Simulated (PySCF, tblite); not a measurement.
# C₃H₁₂GeN₂: geometry, infrared bands and NMR shifts

What infrared bands and NMR shifts should C₃H₁₂GeN₂ (`CN(C)[CH2][GeH2][NH2]`) show?

Computed with tblite 0.8.0 and PySCF 2.14.0, with density-fitted response routines of our own, on a single molecule in the gas phase. Atoms count from 0, in the outputs and in this text.

## (1) The starting structure

18 atoms, charge 0, multiplicity 1; geometry from: force field or distance geometry start.

Bonds of the start (Å): C0–N1 1.48, N1–C2 1.46, N1–C3 1.48, C3–Ge4 1.95, Ge4–N5 1.87, C0–H6 1.10, C0–H7 1.12, C0–H8 1.11, C2–H9 1.11, C2–H10 1.11, C2–H11 1.12, C3–H12 1.11, C3–H13 1.12, Ge4–H14 1.54, Ge4–H15 1.55, N5–H16 1.05, N5–H17 1.04.

## (2) Relaxing the molecule with GFN2-xTB

What the job is given:

```
{"job": {"kind": "relax", "xc": "GFN2-xTB", "basis": "xTB"}, "charge": 0, "multiplicity": 1}
C     -0.757900    -1.577400    -0.046800
N     -0.777400    -0.107900    -0.235500
C     -2.153200     0.363700    -0.280200
C     -0.053000     0.562400     0.868000
Ge     1.875200     0.481000     0.586400
N      2.257400     1.095000    -1.141200
H      0.274200    -1.957600    -0.034800
H     -1.269700    -1.865300     0.903000
H     -1.274900    -2.069600    -0.899000
H     -2.185600     1.455100    -0.500200
H     -2.696500     0.179900     0.675400
H     -2.715700    -0.142400    -1.104700
H     -0.317900     1.636700     0.930100
H     -0.294000     0.103100     1.861000
H      2.392100    -0.960000     0.741700
H      2.582900     1.386400     1.632400
H      3.295200     1.000300    -1.263700
H      1.810100     0.422900    -1.803400
```

Command:

```
OMP_NUM_THREADS=1 python probes_run.py task.json out
```

This one command runs all jobs of the session in turn.

The program printed:

```text
step      E/eV     max force
  0    -551.99431    1.348
  1    -552.10082    0.763
  2    -552.15750    0.619
  3    -552.18093    0.394
  4    -552.20326    0.415
  5    -552.21724    0.313
  6    -552.22878    0.337
  7    -552.23612    0.318
  8    -552.24326    0.237
  9    -552.24852    0.144
 10    -552.25230    0.131
 11    -552.25536    0.135
 12    -552.25884    0.189
 13    -552.26227    0.176
 14    -552.26476    0.096
 15    -552.26630    0.087
 16    -552.26740    0.086
 17    -552.26830    0.083
 18    -552.26893    0.076
 19    -552.26940    0.064
 20    -552.26988    0.072
 21    -552.27045    0.093
 22    -552.27105    0.080
 23    -552.27163    0.085
 24    -552.27225    0.083
 25    -552.27304    0.085
 26    -552.27404    0.109
 27    -552.27502    0.082
 28    -552.27572    0.052
 29    -552.27625    0.059
 30    -552.27687    0.090
 31    -552.27769    0.108
 32    -552.27851    0.081
 33    -552.27903    0.049
 34    -552.27929    0.041
 35    -552.27949    0.042
 36    -552.27982    0.062
 37    -552.28029    0.082
 38    -552.28078    0.072
 39    -552.28117    0.056
 40    -552.28149    0.054
 41    -552.28186    0.056
 42    -552.28230    0.064
 43    -552.28264    0.043
 44    -552.28295    0.044
 45    -552.28322    0.041
 46    -552.28348    0.044
 47    -552.28369    0.053
 48    -552.28384    0.028
 49    -552.28400    0.043
 50    -552.28418    0.039
 51    -552.28431    0.032
 52    -552.28442    0.023
 53    -552.28452    0.034
 54    -552.28465    0.038
 55    -552.28478    0.030
 56    -552.28487    0.019
 57    -552.28491    0.017
 58    -552.28495    0.016
 59    -552.28501    0.025
 60    -552.28508    0.024
 61    -552.28514    0.016
 62    -552.28517    0.013
 63    -552.28520    0.013
 64    -552.28523    0.015
 65    -552.28528    0.013
 66    -552.28533    0.016
 67    -552.28538    0.017
 68    -552.28544    0.023
 69    -552.28552    0.026
 70    -552.28561    0.026
 71    -552.28569    0.019
 72    -552.28577    0.019
 73    -552.28585    0.025
 74    -552.28595    0.027
 75    -552.28606    0.028
 76    -552.28618    0.027
 77    -552.28630    0.031
 78    -552.28645    0.036
 79    -552.28662    0.034
 80    -552.28677    0.025
 81    -552.28685    0.018
 82    -552.28688    0.012
 83    -552.28691    0.013
 84    -552.28693    0.012
 85    -552.28695    0.009
```

Step by step: (not every step is listed)

```tsv
step	energy from step 0 (eV)	largest force (eV/Å)
0	0.0000	1.3477
1	-0.1065	0.7631
2	-0.1632	0.6186
3	-0.1866	0.3942
4	-0.2089	0.4154
5	-0.2229	0.3128
6	-0.2345	0.3374
7	-0.2418	0.3179
8	-0.2489	0.2374
15	-0.2720	0.0873
22	-0.2767	0.0801
29	-0.2819	0.0590
36	-0.2855	0.0618
43	-0.2883	0.0426
50	-0.2899	0.0388
57	-0.2906	0.0167
64	-0.2909	0.0148
71	-0.2914	0.0191
78	-0.2921	0.0362
80	-0.2925	0.0246
81	-0.2925	0.0180
82	-0.2926	0.0122
83	-0.2926	0.0127
84	-0.2926	0.0124
85	-0.2926	0.0094
```

Distances of close pairs at the start and the end, largest changes first:

```tsv
bond	before (Å)	after (Å)	change (Å)
Ge4–N5	1.873	1.809	-0.064
Ge4–H15	1.554	1.507	-0.047
N5–H16	1.049	1.009	-0.040
C0–N1	1.482	1.446	-0.035
N5–H17	1.044	1.011	-0.034
C3–Ge4	1.950	1.982	+0.032
N1–C3	1.480	1.451	-0.030
C2–H11	1.119	1.090	-0.029
```

The end geometry stands in the next job.

## (3) Vibrational analysis with GFN2-xTB

What the job is given:

```
{"job": {"kind": "ir", "xc": "GFN2-xTB", "basis": "xTB"}, "charge": 0, "multiplicity": 1}
C     -0.691475    -1.521116    -0.099079
N     -0.756257    -0.079862    -0.200883
C     -2.131375     0.369178    -0.294028
C     -0.061841     0.551015     0.905882
Ge     1.901966     0.420423     0.667892
N      2.198700     0.909528    -1.048211
H      0.353815    -1.832639    -0.094057
H     -1.172621    -1.900208     0.816788
H     -1.185008    -1.966922    -0.962459
H     -2.147473     1.449188    -0.434087
H     -2.718747     0.122018     0.604399
H     -2.602719    -0.100411    -1.157460
H     -0.299907     1.616695     0.892612
H     -0.396169     0.158319     1.878995
H      2.490644    -0.935342     1.035242
H      2.642483     1.412836     1.526649
H      3.097017     0.709909    -1.462142
H      1.470209     0.623710    -1.687682
```

The program printed:

```text
mode    cm-1     km/mol
  1      55.0      0.96
  2      72.2      1.41
  3     141.5      0.53
  4     199.1     32.02
  5     208.8      4.99
  6     233.7      1.96
  7     243.9      3.49
  8     330.3      4.17
  9     388.1      4.66
 10     408.0     18.68
 11     468.4     45.23
 12     522.4    225.64
 13     591.7     45.07
 14     622.5     59.32
 15     666.4    125.28
 16     681.9     34.31
 17     791.0    189.01
 18     810.3    148.92
 19     872.7    196.61
 20     884.3     25.50
 21    1038.4      5.72
 22    1055.8     13.15
 23    1079.2      4.08
 24    1118.0      5.90
 25    1165.5      7.90
 26    1245.6     22.46
 27    1262.5      3.74
 28    1293.8     13.08
 29    1411.4      1.46
 30    1423.0      1.04
 31    1456.0      2.19
 32    1479.8      3.19
 33    1482.6     30.66
 34    1488.4      2.69
 35    1494.5      0.89
 36    1496.7      8.79
 37    1820.7    453.41
 38    1956.4    483.00
 39    2813.0     60.16
 40    2840.6     34.97
 41    2852.6    178.24
 42    2956.7     41.26
 43    2987.9     39.70
 44    3001.8      5.22
 45    3006.7     83.00
 46    3015.1     42.42
 47    3423.4      0.31
 48    3458.9      1.55
```

Which atoms move in the most intense modes:

```tsv
cm⁻¹	km/mol	atoms
522	225.6	N5 36 %, H17 29 %, H16 25 %
666	125.3	N5 26 %, C3 19 %, Ge4 18 %, H17 14 %
791	189.0	C3 21 %, H13 18 %, H12 18 %, H14 18 %
810	148.9	H17 26 %, H16 25 %
873	196.6	H15 48 %, H14 43 %
1821	453.4	H14 97 %
1956	483.0	H15 97 %
2853	178.2	H10 73 %, H7 18 %
```

## (4) Shielding tensors: PBE0/pcSseg-1

Same as in step 3 but for these lines:

```diff
@@ -1,2 +1,2 @@
-{"job": {"kind": "ir", "xc": "GFN2-xTB", "basis": "xTB"}, "charge": 0, "multiplicity": 1}
+{"job": {"kind": "nmr", "xc": "PBE0", "basis": "pcSseg-1"}, "charge": 0, "multiplicity": 1}
 C     -0.691475    -1.521116    -0.099079
```

With the program's defaults for keys left out, this is: GIAO PBE0/pcSseg-1 NMR shielding, non-relativistic, gas phase.

The program printed:

```text
coarse grid: 62864 points
cycle   1  E = -2307.1558425655  dE = -2.289e-01  |g| = 9.554e-01  |ddm| = 3.672e+00
cycle   2  E = -2307.0921862066  dE =  6.366e-02  |g| = 1.063e+00  |ddm| = 1.186e+00
cycle   3  E = -2307.2423420911  dE = -1.502e-01  |g| = 1.458e-01  |ddm| = 8.042e-01
cycle   4  E = -2307.2465116072  dE = -4.170e-03  |g| = 5.238e-02  |ddm| = 1.386e-01
cycle   5  E = -2307.2469461487  dE = -4.345e-04  |g| = 6.907e-03  |ddm| = 3.769e-02
cycle   6  E = -2307.2469557137  dE = -9.565e-06  |g| = 1.724e-03  |ddm| = 8.469e-03
final grid: 133112 points
cycle   7  E = -2307.2469541085  dE =  2.115e-07  |g| = 2.074e-03  |ddm| = 3.729e-03
cycle   8  E = -2307.2469534345  dE =  6.740e-07  |g| = 2.760e-03  |ddm| = 3.863e-03
cycle   9  E = -2307.2469550969  dE = -1.662e-06  |g| = 1.601e-04  |ddm| = 2.093e-03
cycle  10  E = -2307.2469551015  dE = -4.620e-09  |g| = 3.683e-05  |ddm| = 1.487e-04
cycle  11  E = -2307.2469551018  dE = -2.838e-10  |g| = 4.069e-06  |ddm| = 3.600e-05
converged SCF energy = -2307.2469551018

GIAO shielding tensors (ppm)
atom      isotropic    diamagn.    paramagn.     s11        s22        s33       span
  0 C      139.087     248.966    -109.879    109.696    123.897    183.667     73.971
  1 N      234.050     322.152     -88.102    195.130    253.271    253.749     58.619
  2 C      134.528     246.658    -112.130    106.616    111.489    185.478     78.862
  3 C      137.300     251.303    -114.003    107.512    121.507    182.882     75.371
  4 Ge    1424.832    2754.904   -1330.071   1324.330   1372.098   1578.069    253.739
  5 N      279.936     319.695     -39.759    243.022    266.151    330.635     87.613
  6 H       28.943      32.230      -3.288     23.438     29.326     34.065     10.627
  7 H       30.119      30.976      -0.857     26.968     27.479     35.911      8.943
  8 H       29.355      31.288      -1.933     25.322     26.322     36.421     11.099
  9 H       29.219      30.569      -1.351     24.548     27.038     36.070     11.523
 10 H       29.798      29.754       0.043     26.584     27.056     35.753      9.168
 11 H       29.190      30.215      -1.025     24.902     26.191     36.477     11.575
 12 H       29.153      32.577      -3.425     23.628     29.362     34.469     10.841
 13 H       29.864      31.875      -2.011     25.512     29.352     34.727      9.215
 14 H       26.576      29.243      -2.667     20.722     21.148     37.859     17.137
 15 H       27.286      28.560      -1.274     20.449     21.901     39.509     19.060
 16 H       32.420      30.187       2.233     23.440     27.167     46.652     23.212
 17 H       31.473      34.350      -2.877     20.946     30.392     43.081     22.135
```

Run time: 35 s. Hardware: 1 thread of Arm Neoverse V1, shared host; peak memory 0.77 GiB.

Shifts follow as δ = σ(reference) − σ, with reference shieldings (ppm) from runs at the same level and on the same kind of geometry: ¹H TMS 31.72, ¹³C TMS 186.9, ¹⁵N NH3 267.7, ⁷³Ge GeMe4 1331. The references are single molecules in the gas phase, so shifts against H2O, NH3, PH3, H3PO4 or CFCl3 are not on the usual liquid scales and can be off by tens of ppm. Atoms listed in one row are averaged.

```tsv
atoms	environment	σ (ppm)	δ (ppm)
C0, C2	methyl carbon bonded to N	136.8	50.1
C3	sp3 CH2 bonded to Ge and N	137.3	49.6
H14, H15	hydrogen on a germanium bonded to C, N	26.93	4.79
H6, H7, H8, H9, H10, H11	hydrogen on a methyl carbon bonded to N	29.44	2.28
H12, H13	hydrogen on an sp3 CH2 bonded to Ge and N	29.51	2.21
H16, H17	hydrogen on a nitrogen bonded to Ge	31.95	-0.23
N1	amine nitrogen	234.1	33.7
N5	nitrogen bonded to Ge, 2 H	279.9	-12.2
Ge4	germanium bonded to C, N, 2 H	1425	-94
```

Charges from the same density, by scheme (e):

```tsv
atoms	Mulliken	IAO	Hirshfeld	ESP fit
C0, C2	-0.09	-0.30	-0.07	-0.46
N1	-0.60	-0.25	-0.09	0.01
C3	-0.31	-0.39	-0.10	-0.48
Ge4	0.60	0.76	0.37	0.63
N5	-0.67	-0.81	-0.33	-0.94
```

Mayer bond orders: C0–N1 0.97, N1–C2 0.98, N1–C3 0.95, C3–Ge4 0.91, Ge4–N5 0.97.

## (5) Outcome

```
                                                               quantity                        value
                              strongest single infrared mode (GFN2-xTB)        1956 cm⁻¹, 483 km/mol
                                           zero-point energy (GFN2-xTB)                91.9 kcal/mol
¹³C shifts against TMS (PBE0/pcSseg-1, means over atoms taken as alike)               50.1, 49.6 ppm
 ¹H shifts against TMS (PBE0/pcSseg-1, means over atoms taken as alike)  4.79, 2.28, 2.21, -0.23 ppm
                                 ¹⁵N shifts against NH3 (PBE0/pcSseg-1)              33.7, -12.2 ppm
                              ⁷³Ge shifts against GeMe4 (PBE0/pcSseg-1)                      -94 ppm
```

The optimisation took 85 steps and gained 0.293 eV; among the close pairs (by a distance rule), Ge4–N5 changed most, from 1.873 to 1.809 Å. All 48 modes are real, so the xTB geometry is a minimum. The strongest single mode, at 1956 cm⁻¹, moves mainly H15. GFN2-xTB is a fitted tight-binding method: band positions and strengths are rough. Its intensities can rank the bands wrongly. At PBE0/pcSseg-1: Shielding is most anisotropic at Ge4 (span 254 ppm, paramagnetic term -1330 ppm). Spin-orbit coupling is left out, which matters for shieldings and couplings at and beside the heavy atoms.
